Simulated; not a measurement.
# SbAu2: one candidate structure, part 2 of 3

Aim: relax SbAu2 from this start, marcasite type (Pnnm, No. 58), and see where it ends.

DFT PBE, scalar-relativistic, plane waves, PAW. The steps go on from the part before.

### 4 Rough relaxation on the coarse mesh

input.yaml reads:

```yaml
crystal:
  lattice:
    - [-1.8150894098, 1.8630062938, 4.5716367831]
    - [1.8150894098, -1.8630062938, 4.5716367831]
    - [1.8150894098, 1.8630062938, -4.5716367831]
  atoms:
    - { symbol: Sb, position: [0.0, 0.0, 0.0] }
    - { symbol: Au, position: [0.6687582168, 0.6687582168, 0.0] }
    - { symbol: Au, position: [0.3312417832, 0.3312417832, 0.0] }
basis:
  ecutwfc: 420
kpoints:
  mp_grid: { grid: [6, 6, 6] }
hamiltonian:
  xc: pbe
scf:
  occupations: { method: gaussian, width: 0.1 }
  lower_state_search: "off"
output:
  forces: true
  stress: true
  eigenvalues: true
relax:
  adjacent_minimum: "off"
  f_tol: 0.04
  max_steps: 70
  cell: { stress_tol: 0.4 }
```

Command:

```console
> dft run input.yaml --threads 1 --pin off --max-ram 2560MiB --backend cpu --events-out ev --progress --plain --runs-dir out
```

The log of the run:

```text
Warning: RAYON_NUM_THREADS=1 ignored (pool sized by the plan → 1); use --threads N
basis.fft_grid_basis auto: the FFT boxes are laid along the combinations [[1, 0, 1], [0, 1, 1], [0, 0, 1]] of the cell's own vectors, 3.726, 3.630 and 5.260 Å long. The dense box has 25×25×36 points. Along the cell's own vectors, as sized, it would have 36×36×36, 2.07 times as many. Of the 8 symmetry operations that the crystal satisfies within crystal.symmetry.tolerance (time reversal apart; of a slab, those that keep its plane) the dense box along the cell's own vectors carries 8, and the one as laid loses 6 of those. basis.fft_grid_basis: typed keeps the cell's own vectors: state it where this run's energies or levels are differenced outside the engine with another run's, or held beside a run that keeps those vectors.
Engine: dft, x86_64-unknown-linux-gnu
Pseudopotentials: kind: paw
Pseudopotential: Sb, paw, valence charge 15, recommended cutoff 420 eV (normal), Sb.paw
Pseudopotential: Au, paw, valence charge 19, recommended cutoff 420 eV (normal), Au.paw
Functional definition: PBE
  parameter kappa = 0.804
  parameter beta = 0.06672455060314922
  exchange = pbe_x(kappa = kappa, mu = beta*pi^2/3)
  correlation = pbe_c(beta = beta)
Crystal: 3 atoms, lattice volume = 61.836 Å³
Basis set: ecut = 420 eV, 1219 PW (Γ), FFT grids on a1+a3, a2+a3, a3, exchange–correlation on 50×50×72 points (8 copies of the dense FFT grid, shifted against one another)
Bands: 32, of which v1, the nominal top of the filled ones, is band 27 counted from 1 (26 counted from 0)
Symmetry: 8 space group operations
Space group: Immm (ITA 71), of the structure as read, at distance tolerance 4.0e-5 Å
k-points: 46 of 216
Non-local potential: Sb, projectors of the file, l = 0: 2, l = 1: 2, l = 2: 2, l = 3: 2
Non-local potential: Au, projectors of the file, l = 0: 3, l = 1: 2, l = 2: 2, l = 3: 1
PAW form: soft (Blöchl's): semilocal exchange-correlation on the pseudo side does not see the compensation charge
PAW one-centre angular grid: Sb, 590 points (default); XC on 64 Gauss nodes
PAW one-centre angular grid: Au, 590 points (default); XC on 64 Gauss nodes
Initial density: superposition of atomic densities (neutral atoms: chi_scale 0, normalization atom), corrected by the library's trained network
Initial wavefunctions: pseudopotential atomic-orbital guess
Functional: x = pbe(κ = 0.804, μ = 0.2195149727645171), c = pbe(β = 0.06672455060314922)
SCF iter   1: F=—  HF=-32782.912058 eV  |F-HF|=—  |Δ(HF+E_count)|=         —  Δρ=2.25e-3  dr2=2.37e-3  ethr=1.77e-3  ⟨swp⟩=6.3  Hψ=5768  notcnv=0
preconditioner: auto → Kerker (q_TF=auto, 2.659 Å⁻¹)  [metal: Δε(μ)=0.047 eV  Ē_g=8.974 eV  σ=0.100 eV  W_gap=0.26  n_scr=14 (ndim 8)  ℏωp=24.5 eV  f_vac=0.000  D(μ)=1.53/eV (n_scr^D=10)]
SCF iter   2: F=—  HF=-32782.911277 eV  |F-HF|=—  |Δ(HF+E_count)|=   7.81e-4  Δρ=1.17e-3  dr2=5.75e-4  ethr=4.47e-6  ⟨swp⟩=2.9  Hψ=3314  notcnv=0
SCF iter   3: F=—  HF=-32782.911357 eV  |F-HF|=—  |Δ(HF+E_count)|=   7.96e-5  Δρ=2.97e-4  dr2=5.19e-5  ethr=1.08e-6  ⟨swp⟩=2.1  Hψ=1894  notcnv=0
SCF iter   4: F=—  HF=-32782.911370 eV  |F-HF|=—  |Δ(HF+E_count)|=   1.32e-5  Δρ=6.36e-5  dr2=3.32e-6  ethr=9.79e-8  ⟨swp⟩=2.0  Hψ=1989  notcnv=0
SCF iter   5: F=—  HF=-32782.911370 eV  |F-HF|=—  |Δ(HF+E_count)|=   4.29e-7  Δρ=1.51e-5  dr2=1.25e-7  ethr=6.26e-9  ⟨swp⟩=2.0  Hψ=1999  notcnv=0
SCF iter   6: F=-32782.911370 eV  HF=-32782.911370 eV  |F-HF|=2.18e-9  |Δ(HF+E_count)|=   6.51e-9  Δρ=3.47e-6  dr2=9.10e-9  ethr=1.89e-10  ⟨swp⟩=7.6  Hψ=6093  notcnv=0
SCF 1 converged in 6 iterations: F = -32782.911370 eV  dr2 = 9.10e-9
relax step   1: F+E_penalty+E_count = -32782.91136961 eV  Δ(F+E_penalty+E_count) = +0.000e0 eV  max|allowed force component| = 7.471e-2 eV/Å  Δτ_max = 0.0000 Å  P = +0.287 GPa  Ω = 61.836 Å³  (6 SCF iters, dr2 threshold 1.00e-7 eV, accepted)
Crystal: 3 atoms, lattice volume = 62.327 Å³
Basis set: ecut = 420 eV, 1235 PW (Γ), FFT grids on a1+a3, a2+a3, a3, exchange–correlation on 50×50×72 points (8 copies of the dense FFT grid, shifted against one another)
Initial density: handed on by an earlier stage of this run
Initial wavefunctions: those handed on with the density
iter 1 solved again at ethr=1.94e-6 eV; its pass at ethr=3.10e-3 eV (dr2=1.03e-3 eV) is discarded
SCF iter   1: F=—  HF=-32782.916411 eV  |F-HF|=—  |Δ(HF+E_count)|=         —  Δρ=1.56e-3  dr2=1.20e-3  ethr=1.94e-6  ⟨swp⟩=2.0  Hψ=8040  notcnv=0
preconditioner: auto → Kerker (q_TF=auto, 2.656 Å⁻¹)  [metal: Δε(μ)=0.053 eV  Ē_g=8.947 eV  σ=0.100 eV  W_gap=0.29  n_scr=14 (ndim 8)  ℏωp=24.4 eV  f_vac=0.000  D(μ)=1.55/eV (n_scr^D=10)]
SCF iter   2: F=—  HF=-32782.916195 eV  |F-HF|=—  |Δ(HF+E_count)|=   2.16e-4  Δρ=8.79e-4  dr2=3.52e-4  ethr=1.94e-6  ⟨swp⟩=1.0  Hψ=1472  notcnv=0
SCF iter   3: F=—  HF=-32782.916134 eV  |F-HF|=—  |Δ(HF+E_count)|=   6.04e-5  Δρ=1.31e-4  dr2=9.79e-6  ethr=6.64e-7  ⟨swp⟩=2.0  Hψ=2011  notcnv=0
SCF iter   4: F=—  HF=-32782.916137 eV  |F-HF|=—  |Δ(HF+E_count)|=   2.38e-6  Δρ=3.45e-5  dr2=1.13e-6  ethr=1.85e-8  ⟨swp⟩=2.2  Hψ=2152  notcnv=0
SCF iter   5: F=-32782.916137 eV  HF=-32782.916137 eV  |F-HF|=2.01e-8  |Δ(HF+E_count)|=   1.72e-8  Δρ=8.45e-6  dr2=5.80e-8  ethr=5.66e-10  ⟨swp⟩=6.0  Hψ=5875  notcnv=0
SCF 2 converged in 5 iterations: F = -32782.916137 eV  dr2 = 5.80e-8
relax step   2: F+E_penalty+E_count = -32782.91613664 eV  Δ(F+E_penalty+E_count) = -4.767e-3 eV  max|allowed force component| = 2.845e-2 eV/Å  Δτ_max = 0.0152 Å  P = -0.391 GPa  Ω = 62.327 Å³  energy of the carried Pulay correction = -1.466e-4 eV  (5 SCF iters, dr2 threshold 3.00e-7 eV, accepted)
Crystal: 3 atoms, lattice volume = 62.019 Å³
Basis set: ecut = 420 eV, 1227 PW (Γ), FFT grids on a1+a3, a2+a3, a3, exchange–correlation on 50×50×72 points (8 copies of the dense FFT grid, shifted against one another)
iter 1 solved again at ethr=1.50e-6 eV; its pass at ethr=3.10e-3 eV (dr2=7.95e-4 eV) is discarded
SCF iter   1: F=—  HF=-32782.917263 eV  |F-HF|=—  |Δ(HF+E_count)|=         —  Δρ=8.83e-4  dr2=6.60e-4  ethr=1.50e-6  ⟨swp⟩=2.3  Hψ=8130  notcnv=0
preconditioner: auto → Kerker (q_TF=auto, 2.658 Å⁻¹)  [metal: Δε(μ)=0.037 eV  Ē_g=8.974 eV  σ=0.100 eV  W_gap=0.21  n_scr=14 (ndim 8)  ℏωp=24.5 eV  f_vac=0.000  D(μ)=1.69/eV (n_scr^D=10)]
SCF iter   2: F=—  HF=-32782.917131 eV  |F-HF|=—  |Δ(HF+E_count)|=   1.32e-4  Δρ=4.49e-4  dr2=1.54e-4  ethr=1.25e-6  ⟨swp⟩=1.0  Hψ=1474  notcnv=0
SCF iter   3: F=—  HF=-32782.917102 eV  |F-HF|=—  |Δ(HF+E_count)|=   2.97e-5  Δρ=1.19e-4  dr2=8.35e-6  ethr=2.90e-7  ⟨swp⟩=2.0  Hψ=1920  notcnv=0
SCF iter   4: F=—  HF=-32782.917101 eV  |F-HF|=—  |Δ(HF+E_count)|=   7.04e-7  Δρ=2.27e-5  dr2=5.41e-7  ethr=1.58e-8  ⟨swp⟩=2.3  Hψ=2285  notcnv=0
SCF iter   5: F=-32782.917101 eV  HF=-32782.917101 eV  |F-HF|=2.92e-8  |Δ(HF+E_count)|=   5.85e-8  Δρ=7.25e-6  dr2=4.87e-8  ethr=5.66e-10  ⟨swp⟩=5.7  Hψ=5867  notcnv=0
SCF 3 converged in 5 iterations: F = -32782.917101 eV  dr2 = 4.87e-8
relax step   3: F+E_penalty+E_count = -32782.91710087 eV  Δ(F+E_penalty+E_count) = -9.642e-4 eV  max|allowed force component| = 4.200e-2 eV/Å  Δτ_max = 0.0010 Å  P = +0.207 GPa  Ω = 62.019 Å³  energy of the carried Pulay correction = -5.476e-5 eV  (5 SCF iters, dr2 threshold 3.00e-7 eV, accepted)
Crystal: 3 atoms, lattice volume = 62.137 Å³
iter 1 solved again at ethr=4.74e-7 eV; its pass at ethr=3.10e-3 eV (dr2=2.51e-4 eV) is discarded
SCF iter   1: F=—  HF=-32782.917525 eV  |F-HF|=—  |Δ(HF+E_count)|=         —  Δρ=5.69e-4  dr2=2.49e-4  ethr=4.74e-7  ⟨swp⟩=2.7  Hψ=6786  notcnv=0
preconditioner: auto → Kerker (q_TF=auto, 2.657 Å⁻¹)  [metal: Δε(μ)=0.030 eV  Ē_g=8.972 eV  σ=0.100 eV  W_gap=0.17  n_scr=14 (ndim 8)  ℏωp=24.5 eV  f_vac=0.000  D(μ)=1.73/eV (n_scr^D=10)]
SCF iter   2: F=—  HF=-32782.917482 eV  |F-HF|=—  |Δ(HF+E_count)|=   4.29e-5  Δρ=3.10e-4  dr2=7.49e-5  ethr=4.70e-7  ⟨swp⟩=1.0  Hψ=1474  notcnv=0
SCF iter   3: F=—  HF=-32782.917473 eV  |F-HF|=—  |Δ(HF+E_count)|=   9.69e-6  Δρ=3.49e-5  dr2=1.53e-6  ethr=1.41e-7  ⟨swp⟩=2.0  Hψ=2032  notcnv=0
SCF iter   4: F=—  HF=-32782.917472 eV  |F-HF|=—  |Δ(HF+E_count)|=   3.18e-7  Δρ=1.33e-5  dr2=1.18e-7  ethr=2.89e-9  ⟨swp⟩=2.0  Hψ=2050  notcnv=0
SCF iter   5: F=-32782.917472 eV  HF=-32782.917472 eV  |F-HF|=6.62e-9  |Δ(HF+E_count)|=   1.64e-8  Δρ=3.63e-6  dr2=1.31e-8  ethr=2.08e-10  ⟨swp⟩=4.8  Hψ=5331  notcnv=0
SCF 4 converged in 5 iterations: F = -32782.917472 eV  dr2 = 1.31e-8
relax step   4: F+E_penalty+E_count = -32782.91747232 eV  Δ(F+E_penalty+E_count) = -3.715e-4 eV  max|allowed force component| = 9.766e-3 eV/Å  Δτ_max = 0.0064 Å  P = +0.007 GPa  Ω = 62.137 Å³  energy of the carried Pulay correction = -8.996e-5 eV  (5 SCF iters, dr2 threshold 1.10e-7 eV, accepted)
Basis set: ecut = 420 eV, 1227 PW (Γ), FFT grids on a1+a3, a2+a3, a3, exchange–correlation on 54×50×72 points (8 copies of the dense FFT grid, shifted against one another)
Initial wavefunctions: pseudopotential atomic-orbital guess (no wavefunctions were taken with the density)
iter 1 solved again at ethr=1.00e-8 eV; its pass at ethr=3.10e-3 eV (dr2=5.31e-6 eV) is discarded
SCF iter   1: F=—  HF=-32782.917470 eV  |F-HF|=—  |Δ(HF+E_count)|=         —  Δρ=1.77e-4  dr2=5.23e-7  ethr=1.00e-8  ⟨swp⟩=4.4  Hψ=10468  notcnv=0
preconditioner: auto → Kerker (q_TF=auto, 2.657 Å⁻¹)  [metal: Δε(μ)=0.030 eV  Ē_g=8.970 eV  σ=0.100 eV  W_gap=0.17  n_scr=14 (ndim 8)  ℏωp=24.5 eV  f_vac=0.000  D(μ)=1.73/eV (n_scr^D=10)]
SCF iter   2: F=—  HF=-32782.917537 eV  |F-HF|=—  |Δ(HF+E_count)|=   6.70e-5  Δρ=8.98e-5  dr2=1.39e-7  ethr=9.87e-10  ⟨swp⟩=1.0  Hψ=1474  notcnv=0
SCF iter   3: F=-32782.917559 eV  HF=-32782.917559 eV  |F-HF|=3.49e-10  |Δ(HF+E_count)|=   2.14e-5  Δρ=1.36e-6  dr2=1.39e-9  ethr=3.62e-12  ⟨swp⟩=4.8  Hψ=7022  notcnv=0
SCF 5 converged in 3 iterations: F = -32782.917559 eV  dr2 = 1.39e-9
relax step   5: F+E_penalty+E_count = -32782.91755888 eV  Δ(F+E_penalty+E_count) = -8.656e-5 eV  max|allowed force component| = 9.722e-3 eV/Å  Δτ_max = 0.0000 Å  P = +0.006 GPa  Ω = 62.137 Å³  stress off target by 3.25e-2 GPa  SCF on the basis re-selected at this cell (its energy is not comparable with the rows above)  (3 SCF iters)
basis re-selected at this cell: Δ(F+E_penalty+E_count) = -8.656e-5 eV, ΔP = -0.001 GPa vs the last step (what re-selecting the basis moved, of the pressure what is left beyond the Pulay correction that the steps carried, after the strain that the cell walked since its last selection, with what the two solves' SCF thresholds leave and, on support functions, any second-order correction that the steps lacked; it is no measure of the basis error at this ecutwfc). The dense FFT grid was sized anew with the basis: this SCF ran on 27×25×36 points, the steps before it on 25×25×36, so part of this shift can come from that change (see relax.cell in the input reference). This SCF's stress stands 3.25e-2 GPa from its target on what of the cell is left free (relax.cell.stress_tol is 4.00e-1 GPa) and its largest allowed force component is 9.72e-3 eV/Å (relax.f_tol is 4.00e-2 eV/Å): within both
SCF converged after 3 iterations
Free energy (F): -32782.917559 eV
Harris-Foulkes:  -32782.917559 eV  (|F-HF|=3.49e-10)
Internal energy: -32782.908911 eV  (E = F + TS)
E sigma→0 (E₀):  -32782.913235 eV
Entropy (-TS):   -0.008648 eV (-2.883 meV/atom)
Fermi energy:    16.357846 eV
--- Per-component energies (eV) ---
  E_band       = -656.792606
  E_kinetic    = 1415.382761
  E_local      = -5303.569315  (includes V_loc(G=0)·N_el)
  E_nonlocal   = 508.980085
  E_hartree    = 2292.615955
  E_xc         = -594.506928
  E_vxc        = -646.676665  (∫ρ·V_xc dr)
  E_paw        = -23987.734532  (= ΣΔE_a)
  E_vpaw       = -1216.144697  (= ΣTr[D̂ρ^β])
  E_aug_tail   = 0.002838  (compensation charges beyond the density's cutoff)
  E_ewald      = -7114.079774
  E_smearing   = -0.008648  (= −TS)
  E_closure    = 0.000000  (closes the sum)
  Σ components = -32782.917559   (vs F -32782.917559, Δ=0.00e0)
--- Forces (eV/Å), atoms counted from 1 ---
  atom   1  Sb     0.00000000     0.00000000     0.00000000
  atom   2  Au     0.00000000    -0.00000000    -0.00972241
  atom   3  Au    -0.00000000     0.00000000     0.00972241
  max |Σ_I F_I| component: 2.78e-17 eV/Å
--- Stress (GPa, compression-positive) ---
        0.008973       0.000000       0.000000
        0.000000       0.032546      -0.000000
        0.000000      -0.000000      -0.022847
  P = ⅓ Tr σ = 0.0062 GPa (0.062 kbar)
--- Band table (eV; the first three rows and the last of 46) ---
  k-point 0: bands = ["-89.2674", "-89.2624", "-40.7645", "-40.7154", "-40.7113", "-40.7071", "-40.6688", "-40.6636", "-13.0865", "-13.0594", "-13.0592", "-13.0547", "-13.0488", "4.4937", "10.3180", "10.9941", "11.6050", "11.6092", "11.6209", "11.7598", "12.1360", "12.2120", "12.4636", "13.3169", "14.0681", "16.3340", "18.3822", "18.6400", "19.5910", "21.0173", "21.4474", "22.0207"]
  k-point 1: bands = ["-89.2668", "-89.2629", "-40.7637", "-40.7230", "-40.7135", "-40.6900", "-40.6786", "-40.6652", "-13.0771", "-13.0628", "-13.0569", "-13.0560", "-13.0504", "5.0467", "10.6158", "10.6359", "11.1749", "11.2146", "11.6823", "11.8787", "12.1734", "12.2148", "12.7758", "13.3882", "14.6514", "16.3177", "16.6629", "17.6461", "18.2301", "20.4043", "22.4148", "24.5126"]
  k-point 2: bands = ["-89.2657", "-89.2639", "-40.7591", "-40.7240", "-40.7183", "-40.7052", "-40.6699", "-40.6645", "-13.0700", "-13.0608", "-13.0586", "-13.0530", "-13.0492", "6.2891", "10.5576", "10.7906", "10.8911", "11.5013", "11.5933", "11.6797", "11.9054", "12.5182", "12.8993", "13.0584", "13.3291", "16.7276", "16.7422", "18.1962", "18.4005", "18.4853", "18.7359", "25.1384"]
  k-point 45: bands = ["-89.2666", "-89.2632", "-40.7409", "-40.7351", "-40.7178", "-40.7094", "-40.6663", "-40.6611", "-13.0866", "-13.0606", "-13.0593", "-13.0550", "-13.0491", "5.4045", "8.5460", "10.8021", "10.9045", "11.5217", "11.6287", "11.6678", "12.7172", "12.8561", "12.8843", "13.2275", "13.2301", "15.9890", "16.4406", "18.1755", "21.2844", "22.9828", "26.0013", "26.3202"]
--- Relaxed structure (4 steps of the walk, 4 accepted, 1 SCFs on fresh bases) ---
  F+E_penalty+E_count = -32782.91755888 eV   max|allowed force component| = 9.722e-3 eV/Å   (the final SCF, on the basis selected at the relaxed cell)
  cell:  # Å, volume = 62.1368 Å³
    - [-1.83366954881903, 1.884158501380891, 4.496247696889916]
    - [1.83366954881903, -1.884158501380891, 4.496247696889916]
    - [1.83366954881903, 1.884158501380891, -4.496247696889916]
  atoms:
    - { symbol: Sb, position: [1.5810561569450453e-19, 1.5810561569450456e-19, -2.5953772600898415e-35] }
    - { symbol: Au, position: [0.6696063586690211, 0.6696063586690211, -3.4775109719472416e-19] }
    - { symbol: Au, position: [0.330393641330979, 0.330393641330979, -3.4412423105549416e-19] }
```

Wall time 10 s (1 thread of Intel Xeon 6975P-C (Granite Rapids), shared host); peak memory 0.41 GiB.

Relaxation path:

```csv
step,energy from step 1 (eV/cell),largest force component (eV/Å),pressure (GPa),volume (Å³)
1,0.0000,0.0747,0.29,61.84
2,-0.0048,0.0284,-0.39,62.33
3,-0.0057,0.0420,0.21,62.02
4,-0.0061,0.0098,0.01,62.14
5,-0.0062,0.0097,0.01,62.14
```

Step 1 is the start. Step 5 repeats the geometry before it on a plane-wave basis chosen anew for that cell, so its energy need not be comparable with the rows above.

Lengths and angles in the start's conventional setting:

|  | before | after | change |
| --- | --- | --- | --- |
| a (Å) | 3.630 | 3.667 | +1.0 % |
| b (Å) | 3.726 | 3.768 | +1.1 % |
| c (Å) | 9.143 | 8.992 | -1.6 % |
| volume (Å³/atom) | 20.61 | 20.71 | +0.5 % |
| shortest distance (Å) | 2.995 | 2.971 | -0.8 % |
| space group (0.01 Å) | Immm | Immm | same |

Forces and stress were held to the start's 8 operations: a distortion of lower symmetry was not tested.

(Part 2 of 3 ends here.)
